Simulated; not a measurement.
# BeSb3: structure types compared, part 3 of 3

Which of 2 starting structures gives the lowest energy for BeSb3? Each is relaxed alike.

DFT PBE, scalar-relativistic, plane waves, PAW. The steps go on from the part before.

## 9. The relaxation (candidate B)

Contents of input.yaml:

```yaml
crystal:
  lattice:
    - [4.8654875423, 0.0, 0.0]
    - [0.0, 4.8654875423, 0.0]
    - [0.0, 0.0, 4.8654875423]
  atoms:
    - { symbol: Be, position: [0.0, 0.0, 0.0] }
    - { symbol: Sb, position: [0.5, 0.0, 0.0] }
    - { symbol: Sb, position: [0.0, 0.5, 0.0] }
    - { symbol: Sb, position: [0.0, 0.0, 0.5] }
basis:
  ecutwfc: 420
kpoints:
  mp_grid: { grid: [10, 10, 10] }
hamiltonian:
  xc: pbe
scf:
  occupations: { method: gaussian, width: 0.1 }
output:
  forces: true
  stress: true
  eigenvalues: true
relax:
  adjacent_minimum: "off"
  f_tol: 0.01
  max_steps: 80
  cell: { stress_tol: 0.05 }
```

Run with:

```console
$ dft run input.yaml --threads 1 --pin off --max-ram 2560MiB --backend cpu --events-out ev --progress --plain --runs-dir out
```

The log of the run:

```text
Warning: RAYON_NUM_THREADS=1 ignored (pool sized by the plan → 1); use --threads N
Engine: dft, x86_64-unknown-linux-gnu
Pseudopotentials: kind: paw
Pseudopotential: Be, paw, valence charge 2, recommended cutoff 420 eV (normal), Be.paw
Pseudopotential: Sb, paw, valence charge 15, recommended cutoff 420 eV (normal), Sb.paw
Functional definition: PBE
  parameter kappa = 0.804
  parameter beta = 0.06672455060314922
  exchange = pbe_x(kappa = kappa, mu = beta*pi^2/3)
  correlation = pbe_c(beta = beta)
Crystal: 4 atoms, lattice volume = 115.181 Å³
Basis set: ecut = 420 eV, 2301 PW (Γ), exchange–correlation on 72×72×72 points (8 copies of the dense FFT grid, shifted against one another)
Bands: 29, of which v1, the nominal top of the filled ones, is band 24 counted from 1 (23 counted from 0)
Symmetry: 48 space group operations
Space group: Pm-3m (ITA 221), of the structure as read, at distance tolerance 4.9e-5 Å
k-points: 56 of 1000
Non-local potential: Be, projectors of the file, l = 0: 2, l = 1: 2, l = 2: 1
Non-local potential: Sb, projectors of the file, l = 0: 2, l = 1: 2, l = 2: 2, l = 3: 2
PAW form: soft (Blöchl's): semilocal exchange-correlation on the pseudo side does not see the compensation charge
PAW one-centre angular grid: Be, 110 points (default); XC on 64 Gauss nodes
PAW one-centre angular grid: Sb, 590 points (default); XC on 64 Gauss nodes
Initial density: superposition of atomic densities (neutral atoms: chi_scale 0, normalization atom), corrected by the library's trained network
Initial wavefunctions: pseudopotential atomic-orbital guess
Functional: x = pbe(κ = 0.804, μ = 0.2195149727645171), c = pbe(β = 0.06672455060314922)
SCF iter   1: F=—  HF=-19543.749817 eV  |F-HF|=—  |Δ(HF+E_count)|=         —  Δρ=4.19e-3  dr2=5.75e-2  ethr=1.77e-3  ⟨swp⟩=8.6  Hψ=7877  notcnv=0
preconditioner: auto → LDOS  [metal: Δε(μ)=0.014 eV  Ē_g=7.457 eV  σ=0.100 eV  W_gap=0.08  n_scr=26 (ndim 8)  ℏωp=14.3 eV  f_vac=0.075  D(μ)=1.48/eV (n_scr^D=6)  β→1.0]
SCF iter   2: F=—  HF=-19543.730449 eV  |F-HF|=—  |Δ(HF+E_count)|=   1.94e-2  Δρ=1.72e-3  dr2=3.79e-3  ethr=1.22e-4  ⟨swp⟩=2.1  Hψ=2801  notcnv=0  defer=36
SCF iter   3: F=—  HF=-19543.729823 eV  |F-HF|=—  |Δ(HF+E_count)|=   6.25e-4  Δρ=3.11e-4  dr2=1.93e-4  ethr=8.06e-6  ⟨swp⟩=2.0  Hψ=2835  notcnv=0  defer=36
SCF iter   4: F=—  HF=-19543.729783 eV  |F-HF|=—  |Δ(HF+E_count)|=   4.06e-5  Δρ=1.03e-4  dr2=1.21e-5  ethr=4.11e-7  ⟨swp⟩=2.0  Hψ=2900  notcnv=0  defer=36
SCF iter   5: F=—  HF=-19543.729720 eV  |F-HF|=—  |Δ(HF+E_count)|=   6.31e-5  Δρ=1.58e-5  dr2=3.95e-7  ethr=2.58e-8  ⟨swp⟩=2.0  Hψ=2900  notcnv=0  defer=36
SCF iter   6: F=-19543.729720 eV  HF=-19543.729720 eV  |F-HF|=2.96e-9  |Δ(HF+E_count)|=   1.68e-8  Δρ=2.15e-6  dr2=5.60e-9  ethr=2.13e-10  ⟨swp⟩=8.8  Hψ=7377  notcnv=0
SCF 1 converged in 6 iterations: F = -19543.729720 eV  dr2 = 5.60e-9
relax step   1: F+E_penalty+E_count = -19543.72971962 eV  Δ(F+E_penalty+E_count) = +0.000e0 eV  max|allowed force component| = 2.100e-29 eV/Å  Δτ_max = 0.0000 Å  P = +2.773 GPa  Ω = 115.181 Å³  (6 SCF iters, dr2 threshold 1.00e-7 eV, accepted)
Crystal: 4 atoms, lattice volume = 127.250 Å³
Basis set: ecut = 420 eV, 2517 PW (Γ), exchange–correlation on 72×72×72 points (8 copies of the dense FFT grid, shifted against one another)
Initial density: handed on by an earlier stage of this run
Initial wavefunctions: those handed on with the density
iter 1 solved again at ethr=2.49e-4 eV; its pass at ethr=3.10e-3 eV (dr2=1.17e-1 eV) is discarded
SCF iter   1: F=—  HF=-19543.798363 eV  |F-HF|=—  |Δ(HF+E_count)|=         —  Δρ=4.97e-3  dr2=1.17e-1  ethr=2.49e-4  ⟨swp⟩=1.0  Hψ=9999  notcnv=0
preconditioner: auto → LDOS  [metal: Δε(μ)=0.048 eV  Ē_g=7.047 eV  σ=0.100 eV  W_gap=0.26  n_scr=26 (ndim 8)  ℏωp=13.6 eV  f_vac=0.103  D(μ)=2.27/eV (n_scr^D=18)  β→1.0]
SCF iter   2: F=—  HF=-19543.760854 eV  |F-HF|=—  |Δ(HF+E_count)|=   3.75e-2  Δρ=1.61e-3  dr2=1.98e-3  ethr=2.49e-4  ⟨swp⟩=2.1  Hψ=2355  notcnv=0
SCF iter   3: F=—  HF=-19543.761797 eV  |F-HF|=—  |Δ(HF+E_count)|=   9.43e-4  Δρ=1.60e-4  dr2=9.50e-5  ethr=4.21e-6  ⟨swp⟩=2.0  Hψ=2238  notcnv=0
SCF iter   4: F=—  HF=-19543.761735 eV  |F-HF|=—  |Δ(HF+E_count)|=   6.26e-5  Δρ=3.34e-5  dr2=3.64e-6  ethr=2.02e-7  ⟨swp⟩=2.0  Hψ=2027  notcnv=0
SCF iter   5: F=-19543.761734 eV  HF=-19543.761734 eV  |F-HF|=1.71e-7  |Δ(HF+E_count)|=   3.68e-7  Δρ=1.17e-5  dr2=1.63e-7  ethr=8.51e-10  ⟨swp⟩=7.7  Hψ=7778  notcnv=0
SCF 2 converged in 5 iterations: F = -19543.761734 eV  dr2 = 1.63e-7
relax step   2: F+E_penalty+E_count = -19543.76173399 eV  Δ(F+E_penalty+E_count) = -3.201e-2 eV  max|allowed force component| = 9.483e-30 eV/Å  Δτ_max = 0.0000 Å  P = -1.490 GPa  Ω = 127.250 Å³  energy of the carried Pulay correction = -2.056e-3 eV  (5 SCF iters, dr2 threshold 4.00e-7 eV, accepted)
Crystal: 4 atoms, lattice volume = 122.755 Å³
Basis set: ecut = 420 eV, 2373 PW (Γ), exchange–correlation on 72×72×72 points (8 copies of the dense FFT grid, shifted against one another)
iter 1 solved again at ethr=2.54e-5 eV; its pass at ethr=3.10e-3 eV (dr2=1.19e-2 eV) is discarded
SCF iter   1: F=—  HF=-19543.790305 eV  |F-HF|=—  |Δ(HF+E_count)|=         —  Δρ=1.66e-3  dr2=1.24e-2  ethr=2.54e-5  ⟨swp⟩=1.1  Hψ=8529  notcnv=0
preconditioner: auto → LDOS  [metal: Δε(μ)=0.045 eV  Ē_g=7.192 eV  σ=0.100 eV  W_gap=0.25  n_scr=26 (ndim 8)  ℏωp=13.8 eV  f_vac=0.095  D(μ)=1.83/eV (n_scr^D=6)  β→1.0]
SCF iter   2: F=—  HF=-19543.786314 eV  |F-HF|=—  |Δ(HF+E_count)|=   3.99e-3  Δρ=5.35e-4  dr2=3.81e-4  ethr=2.54e-5  ⟨swp⟩=2.0  Hψ=2059  notcnv=0
SCF iter   3: F=—  HF=-19543.786249 eV  |F-HF|=—  |Δ(HF+E_count)|=   6.55e-5  Δρ=4.97e-5  dr2=8.14e-6  ethr=8.12e-7  ⟨swp⟩=2.0  Hψ=2093  notcnv=0
SCF iter   4: F=-19543.786248 eV  HF=-19543.786248 eV  |F-HF|=8.40e-9  |Δ(HF+E_count)|=   6.90e-7  Δρ=7.70e-6  dr2=1.17e-7  ethr=8.51e-10  ⟨swp⟩=7.8  Hψ=7899  notcnv=0
SCF 3 converged in 4 iterations: F = -19543.786248 eV  dr2 = 1.17e-7
relax step   3: F+E_penalty+E_count = -19543.78624810 eV  Δ(F+E_penalty+E_count) = -2.451e-2 eV  max|allowed force component| = 8.286e-29 eV/Å  Δτ_max = 0.0000 Å  P = -0.161 GPa  Ω = 122.755 Å³  energy of the carried Pulay correction = -1.315e-3 eV  (4 SCF iters, dr2 threshold 4.00e-7 eV, accepted)
Crystal: 4 atoms, lattice volume = 122.286 Å³
iter 1 solved again at ethr=2.86e-7 eV; its pass at ethr=3.10e-3 eV (dr2=1.34e-4 eV) is discarded
SCF iter   1: F=—  HF=-19543.786682 eV  |F-HF|=—  |Δ(HF+E_count)|=         —  Δρ=1.87e-4  dr2=1.59e-4  ethr=2.86e-7  ⟨swp⟩=2.1  Hψ=8421  notcnv=0
preconditioner: auto → LDOS  [metal: Δε(μ)=0.048 eV  Ē_g=7.203 eV  σ=0.100 eV  W_gap=0.26  n_scr=26 (ndim 8)  ℏωp=13.8 eV  f_vac=0.095  D(μ)=1.83/eV (n_scr^D=6)  β→1.0]
SCF iter   2: F=—  HF=-19543.786632 eV  |F-HF|=—  |Δ(HF+E_count)|=   5.05e-5  Δρ=6.25e-5  dr2=5.50e-6  ethr=2.86e-7  ⟨swp⟩=2.0  Hψ=2045  notcnv=0
SCF iter   3: F=—  HF=-19543.786573 eV  |F-HF|=—  |Δ(HF+E_count)|=   5.87e-5  Δρ=5.79e-6  dr2=1.03e-7  ethr=1.17e-8  ⟨swp⟩=2.0  Hψ=2095  notcnv=0
SCF iter   4: F=-19543.786573 eV  HF=-19543.786573 eV  |F-HF|=4.26e-10  |Δ(HF+E_count)|=   2.76e-9  Δρ=9.68e-7  dr2=1.58e-9  ethr=1.38e-10  ⟨swp⟩=5.7  Hψ=6188  notcnv=0
SCF 4 converged in 4 iterations: F = -19543.786573 eV  dr2 = 1.58e-9
relax step   4: F+E_penalty+E_count = -19543.78657307 eV  Δ(F+E_penalty+E_count) = -3.250e-4 eV  max|allowed force component| = 6.804e-29 eV/Å  Δτ_max = 0.0000 Å  P = -0.007 GPa  Ω = 122.286 Å³  energy of the carried Pulay correction = -1.236e-3 eV  (4 SCF iters, dr2 threshold 6.50e-8 eV, accepted)
Initial wavefunctions: pseudopotential atomic-orbital guess (no wavefunctions were taken with the density)
iter 1 solved again at ethr=1.34e-6 eV; its pass at ethr=3.10e-3 eV (dr2=6.30e-4 eV) is discarded
SCF iter   1: F=—  HF=-19543.787733 eV  |F-HF|=—  |Δ(HF+E_count)|=         —  Δρ=4.55e-5  dr2=3.63e-7  ethr=1.34e-6  ⟨swp⟩=2.9  Hψ=11435  notcnv=0
eigensolver tolerance schedule: the retry pair's looser diagonalisation over-reported the residual by 1734.39 of it (diagonalisation noise at 3.00 of the residual, at the tolerance the schedule requests for it); recorded, not acted on — ethr = c·dr2/N_el stays at c = 1.0e-1
preconditioner: auto → LDOS  [metal: Δε(μ)=0.048 eV  Ē_g=7.203 eV  σ=0.100 eV  W_gap=0.26  n_scr=26 (ndim 8)  ℏωp=13.8 eV  f_vac=0.095  D(μ)=1.84/eV (n_scr^D=6)  β→1.0]
SCF iter   2: F=—  HF=-19543.787676 eV  |F-HF|=—  |Δ(HF+E_count)|=   5.63e-5  Δρ=9.47e-6  dr2=5.57e-8  ethr=7.72e-10  ⟨swp⟩=2.9  Hψ=3263  notcnv=0
SCF iter   3: F=—  HF=-19543.787676 eV  |F-HF|=—  |Δ(HF+E_count)|=   2.58e-8  Δρ=1.87e-6  dr2=3.71e-9  ethr=1.19e-10  ⟨swp⟩=2.0  Hψ=2933  notcnv=0
SCF iter   4: F=—  HF=-19543.787676 eV  |F-HF|=—  |Δ(HF+E_count)|=  2.87e-10  Δρ=4.98e-7  dr2=1.67e-10  ethr=7.89e-12  ⟨swp⟩=2.0  Hψ=2936  notcnv=0
SCF iter   5: F=-19543.787676 eV  HF=-19543.787676 eV  |F-HF|=7.28e-12  |Δ(HF+E_count)|=  5.09e-11  Δρ=8.07e-8  dr2=8.72e-12  ethr=1.00e-12  ⟨swp⟩=5.5  Hψ=5659  notcnv=0
SCF 5 converged in 5 iterations: F = -19543.787676 eV  dr2 = 8.72e-12
relax step   5: F+E_penalty+E_count = -19543.78767623 eV  Δ(F+E_penalty+E_count) = -1.103e-3 eV  max|allowed force component| = 4.385e-29 eV/Å  Δτ_max = 0.0000 Å  P = -0.012 GPa  Ω = 122.286 Å³  stress off target by 1.24e-2 GPa  SCF on the basis re-selected at this cell (its energy is not comparable with the rows above)  (5 SCF iters)
basis re-selected at this cell: Δ(F+E_penalty+E_count) = -1.103e-3 eV, ΔP = -0.006 GPa vs the last step (what re-selecting the basis moved, of the pressure what is left beyond the Pulay correction that the steps carried, after the strain that the cell walked since its last selection, with what the two solves' SCF thresholds leave and, on support functions, any second-order correction that the steps lacked; it is no measure of the basis error at this ecutwfc). This SCF's stress stands 1.24e-2 GPa from its target on what of the cell is left free (relax.cell.stress_tol is 5.00e-2 GPa) and its largest allowed force component is 4.38e-29 eV/Å (relax.f_tol is 1.00e-2 eV/Å): within both
SCF converged after 5 iterations
Free energy (F): -19543.787676 eV
Harris-Foulkes:  -19543.787676 eV  (|F-HF|=7.28e-12)
Internal energy: -19543.778471 eV  (E = F + TS)
E sigma→0 (E₀):  -19543.783074 eV
Entropy (-TS):   -0.009205 eV (-2.301 meV/atom)
Fermi energy:    7.002218 eV
--- Per-component energies (eV) ---
  E_band       = -628.349887
  E_kinetic    = 637.448488
  E_local      = -5620.806970  (includes V_loc(G=0)·N_el)
  E_nonlocal   = 1089.692921
  E_hartree    = 2526.537821
  E_xc         = -432.547482
  E_vxc        = -306.024532  (∫ρ·V_xc dr)
  E_paw        = -13783.841184  (= ΣΔE_a)
  E_vpaw       = -1481.735571  (= ΣTr[D̂ρ^β])
  E_aug_tail   = -0.000005  (compensation charges beyond the density's cutoff)
  E_ewald      = -3960.262060
  E_smearing   = -0.009205  (= −TS)
  E_closure    = 0.000000  (closes the sum)
  Σ components = -19543.787676   (vs F -19543.787676, Δ=0.00e0)
--- Forces (eV/Å), atoms counted from 1 ---
  atom   1  Be    -0.00000000    -0.00000000    -0.00000000
  atom   2  Sb     0.00000000    -0.00000000     0.00000000
  atom   3  Sb    -0.00000000    -0.00000000    -0.00000000
  atom   4  Sb     0.00000000     0.00000000    -0.00000000
  max |Σ_I F_I| component: 6.02e-29 eV/Å
--- Stress (GPa, compression-positive) ---
       -0.012372       0.000000      -0.000000
        0.000000      -0.012372      -0.000000
       -0.000000      -0.000000      -0.012372
  P = ⅓ Tr σ = -0.0124 GPa (-0.124 kbar)
--- Band table (eV; the first three rows and the last of 56) ---
  k-point 0: bands = ["-22.1364", "-22.1239", "-22.1239", "-22.1225", "-22.1225", "-22.1225", "-22.1058", "-22.1058", "-22.1058", "-22.0879", "-22.0878", "-22.0878", "-22.0438", "-22.0438", "-22.0438", "-4.7367", "-0.6319", "-0.6319", "2.3671", "2.3671", "2.3671", "7.0941", "7.7358", "7.7358", "7.7358", "8.4068", "8.4068", "8.4068", "12.2731"]
  k-point 1: bands = ["-22.1354", "-22.1239", "-22.1231", "-22.1221", "-22.1214", "-22.1214", "-22.1062", "-22.1052", "-22.1052", "-22.0889", "-22.0887", "-22.0878", "-22.0456", "-22.0456", "-22.0439", "-4.6897", "-0.8690", "-0.6220", "2.4079", "2.4079", "2.6270", "7.2132", "7.5901", "7.6051", "7.6051", "8.2093", "8.3056", "8.3056", "12.3089"]
  k-point 2: bands = ["-22.1324", "-22.1238", "-22.1209", "-22.1209", "-22.1187", "-22.1187", "-22.1074", "-22.1030", "-22.1030", "-22.0921", "-22.0909", "-22.0878", "-22.0508", "-22.0508", "-22.0439", "-4.5520", "-1.3970", "-0.5954", "2.5223", "2.5223", "3.2133", "7.1811", "7.1811", "7.2562", "7.4017", "7.9291", "8.2221", "8.2221", "12.4104"]
  k-point 55: bands = ["-22.1267", "-22.1220", "-22.1220", "-22.1220", "-22.1161", "-22.1161", "-22.1161", "-22.1068", "-22.1068", "-22.0766", "-22.0766", "-22.0766", "-22.0612", "-22.0612", "-22.0612", "-2.2570", "-2.2570", "-2.2570", "-0.2248", "3.5842", "3.5842", "3.5842", "9.1382", "9.1382", "9.5158", "10.4746", "10.4746", "10.4746", "10.9707"]
--- Relaxed structure (4 steps of the walk, 4 accepted, 1 SCFs on fresh bases) ---
  F+E_penalty+E_count = -19543.78767623 eV   max|allowed force component| = 4.385e-29 eV/Å   (the final SCF, on the basis selected at the relaxed cell)
  cell:  # Å, volume = 122.2857 Å³
    - [4.963543629000157, 2.4716100952969528e-33, -5.296307347064899e-34]
    - [2.9851914138002156e-33, 4.963543629000157, -5.135813185032629e-34]
    - [-1.6049416203226965e-35, -5.135813185032629e-34, 4.963543629000157]
  atoms:
    - { symbol: Be, position: [-9.631433415767612e-46, 6.810243525342462e-48, 4.5001222004413936e-48] }
    - { symbol: Sb, position: [0.49999999999999994, -5.285659490678326e-47, 4.5009357717952575e-48] }
    - { symbol: Sb, position: [3.268898151031159e-46, 0.49999999999999994, 1.65069948495294e-47] }
    - { symbol: Sb, position: [2.7935937207236886e-46, 3.2447363580519255e-47, 0.49999999999999994] }
```

Run time: 51 s. Hardware: 1 thread of Intel Xeon Platinum 8259CL at 2.50GHz (Skylake/Cascade Lake), shared host; peak memory 0.52 GiB.

The steps of the relaxation:

```
step  energy from step 1 (eV/cell)  largest force component (eV/Å)  pressure (GPa)  volume (Å³)
   1                        0.0000                          0.0000            2.77       115.18
   2                       -0.0320                          0.0000           -1.49       127.25
   3                       -0.0565                          0.0000           -0.16       122.75
   4                       -0.0569                          0.0000           -0.01       122.29
   5                       -0.0580                          0.0000           -0.01       122.29
```

Step 1 is the start. Step 5 repeats the geometry before it on a plane-wave basis chosen anew for that cell, so its energy need not be comparable with the rows above.

|  | before | after | change |
| --- | --- | --- | --- |
| a (Å) | 4.865 | 4.964 | +2.0 % |
| b (Å) | 4.865 | 4.964 | +2.0 % |
| c (Å) | 4.865 | 4.964 | +2.0 % |
| volume (Å³/atom) | 28.80 | 30.57 | +6.2 % |
| shortest distance (Å) | 2.433 | 2.482 | +2.0 % |
| space group (0.01 Å) | Pm-3m | Pm-3m | same |

The run keeps the 48 symmetry operations of the start, so it could not have lowered the symmetry.

## 10. Second relaxation (candidate B)

input.yaml: that of step 9 with these lines changed.

```diff
@@ -2,5 +2,5 @@
   lattice:
-    - [4.8654875423, 0.0, 0.0]
-    - [0.0, 4.8654875423, 0.0]
-    - [0.0, 0.0, 4.8654875423]
+    - [4.963543629, 0.0, 0.0]
+    - [0.0, 4.963543629, 0.0]
+    - [0.0, 0.0, 4.963543629]
   atoms:
```

Run with:

```console
$ dft run input.yaml --threads 1 --pin off --max-ram 2560MiB --backend cpu --events-out ev --progress --plain --runs-dir out
```

The log of the run (excerpt; [...] marks lines left out):

```text
Warning: RAYON_NUM_THREADS=1 ignored (pool sized by the plan → 1); use --threads N
[...]
Pseudopotentials: kind: paw
Pseudopotential: Be, paw, valence charge 2, recommended cutoff 420 eV (normal), Be.paw
Pseudopotential: Sb, paw, valence charge 15, recommended cutoff 420 eV (normal), Sb.paw
Functional definition: PBE
[...]
Crystal: 4 atoms, lattice volume = 122.286 Å³
[...]
--- Relaxed structure (1 steps of the walk, 1 accepted, 1 SCFs on fresh bases) ---
  F+E_penalty+E_count = -19543.78767623 eV   max|allowed force component| = 1.908e-29 eV/Å   (the final SCF, on the basis selected at the relaxed cell)
  cell:  # Å, volume = 122.2857 Å³
    - [4.963543629, 0.0, 0.0]
    - [0.0, 4.963543629, 0.0]
    - [0.0, 0.0, 4.963543629]
  atoms:
    - { symbol: Be, position: [0.0, 0.0, 0.0] }
    - { symbol: Sb, position: [0.5, 0.0, 0.0] }
    - { symbol: Sb, position: [0.0, 0.5, 0.0] }
    - { symbol: Sb, position: [0.0, 0.0, 0.5] }
```

Run time: 21 s. Hardware: 1 thread of Intel Xeon Platinum 8259CL at 2.50GHz (Skylake/Cascade Lake), shared host; peak memory 0.53 GiB.

Relaxation path:

```csv
step,E - E(step 1) (eV/cell),largest force component (eV/Å),pressure (GPa),volume (Å³)
1,0.0000,0.0000,-0.01,122.29
2,0.0000,0.0000,-0.01,122.29
```

Step 1 is the start. Step 2 repeats the geometry before it on a plane-wave basis chosen anew for that cell, so its energy need not be comparable with the rows above.

|  | before | after | change |
| --- | --- | --- | --- |
| a (Å) | 4.964 | 4.964 | 0.0 % |
| b (Å) | 4.964 | 4.964 | 0.0 % |
| c (Å) | 4.964 | 4.964 | 0.0 % |
| volume (Å³/atom) | 30.57 | 30.57 | 0.0 % |
| shortest distance (Å) | 2.482 | 2.482 | 0.0 % |
| space group (0.01 Å) | Pm-3m | Pm-3m | same |

Forces and stress were held to the start's 48 operations: a distortion of lower symmetry was not tested.

## 11. Changing settings: n_extra_bands 32, preconditioner none

input.yaml: that of step 10 with these lines changed.

```diff
@@ -18,10 +18,7 @@
   occupations: { method: gaussian, width: 0.1 }
+  n_extra_bands: 32
+  mixing: { preconditioner: none }
 output:
   forces: true
+  eigenvalues: true
   stress: true
-  eigenvalues: true
-relax:
-  adjacent_minimum: "off"
-  f_tol: 0.01
-  max_steps: 80
-  cell: { stress_tol: 0.05 }
```

Run with:

```console
$ dft run input.yaml --threads 1 --pin off --max-ram 2560MiB --backend cpu --events-out ev --progress --plain --runs-dir out
```

The log of the run (excerpt; [...] marks lines left out):

```text
Warning: RAYON_NUM_THREADS=1 ignored (pool sized by the plan → 1); use --threads N
scf.n_extra_bands = 32 over 24 filled bands (N_el = 47.0): the run solves 56 bands
[...]
Pseudopotentials: kind: paw
Pseudopotential: Be, paw, valence charge 2, recommended cutoff 420 eV (normal), Be.paw
Pseudopotential: Sb, paw, valence charge 15, recommended cutoff 420 eV (normal), Sb.paw
Functional definition: PBE
[...]
Crystal: 4 atoms, lattice volume = 122.286 Å³
[...]
--- Forces (eV/Å), atoms counted from 1 ---
  atom   1  Be    -0.00000000     0.00000000    -0.00000000
  atom   2  Sb     0.00000000    -0.00000000     0.00000000
  atom   3  Sb     0.00000000     0.00000000    -0.00000000
  atom   4  Sb     0.00000000     0.00000000     0.00000000
[...]
--- Stress (GPa, compression-positive) ---
       -0.012464       0.000000       0.000000
        0.000000      -0.012464       0.000000
       -0.000000       0.000000      -0.012464
  P = ⅓ Tr σ = -0.0125 GPa (-0.125 kbar)
--- Band table (eV; the first three rows and the last of 56) ---
[...]
```

Wall time 14 s (1 thread of Intel Xeon Platinum 8259CL at 2.50GHz (Skylake/Cascade Lake), shared host); peak memory 0.61 GiB.

| run | ending | energy change | pressure (GPa) | gap (eV) | force (eV/Å) | cycles | time |
| --- | --- | --- | --- | --- | --- | --- | --- |
| step 10 | converged | 0 | 0.0 | 0.00 | 0.00 | - | 21 s |
| variant | converged | 0.0 meV/atom | 0.0 | 0.00 | 0.00 | 6 | 14 s |

The changed band count and mixing doesn't alter the result here (within 0.5 meV/atom).

## 12. What came out

This closing draws on all 3 parts.

Formation energies count from the elements, computed with the same settings in runs not shown here.

```
candidate                        start  space group at the end  atoms  volume (Å³/atom)  energy above the lowest (meV/atom)  gap on the mesh (eV)  formation energy (eV/atom)
        B   ReO3 type (Pm-3m, No. 221)                   Pm-3m      4             30.57                                 0.0                  0.00                      +0.611
        A  Li3N type (P6/mmm, No. 191)                  P6/mmm      4             27.21                                12.0                  0.00                      +0.623
```

What this shows: The lowest is B, in Pm-3m; A follows 12 meV/atom higher. The ranking holds among these candidates alone. The lowest formation energy here, +0.61 eV/atom, is positive, so the elements lie lower than the structures tried; another structure of the compound can lie lower. The runs treat Sb without spin-orbit coupling.
